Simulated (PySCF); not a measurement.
# C8H12S2: the cost of one run

Computed with PySCF 2.14.0 and routines of our own; the level stands in each step. Atoms count from 0.

### Step 1. The system as given

22 atoms, charge 0, multiplicity 1; geometry from: GFN2-xTB.

### Step 2. Vibronic structure: TDDFT HF/def2-SV(P)

Job settings and geometry (Å):

```
{"job": {"kind": "vib", "xc": "HF", "basis": "def2-SV(P)", "tda": false}, "charge": 0, "multiplicity": 1}
C     -3.595515    -0.182625    -0.910922
S     -2.101082    -1.183190    -1.091771
C     -1.363564    -0.971815     0.584113
C     -0.788085     0.392443     0.685212
S     -1.680917     1.599416     1.347978
C      0.537484     0.675607     0.161040
C      1.672843    -0.303332     0.435038
C      2.978347     0.354986     0.018925
C      2.419980     0.491375    -1.414357
C      1.132137    -0.171560    -0.948827
H     -4.045092    -0.116437    -1.895813
H     -3.326471     0.809105    -0.554645
H     -4.275671    -0.667725    -0.216253
H     -2.161390    -1.126788     1.308970
H     -0.615988    -1.759329     0.661304
H      0.783092     1.731622     0.181096
H      1.573767    -1.086542     1.168715
H      3.218461     1.285150     0.532377
H      3.831410    -0.316208     0.083346
H      2.963157    -0.106059    -2.142298
H      2.313063     1.506724    -1.793335
H      0.519625    -0.835434    -1.535379
```

Level: TDDFT HF/def2-SV(P) vertical-gradient vibronic structure (displaced harmonic oscillators, Condon), gas phase.

Started as:

```sh
$ OMP_NUM_THREADS=1 python excited_run.py task.json out
```

The driver reads the jobs from task.json and runs them one after another.

**Question.** How long does this first job take on 1 thread of Arm Neoverse V1, shared host, and how much memory does it need?

About 36 s, with a peak of 0.86 GiB.
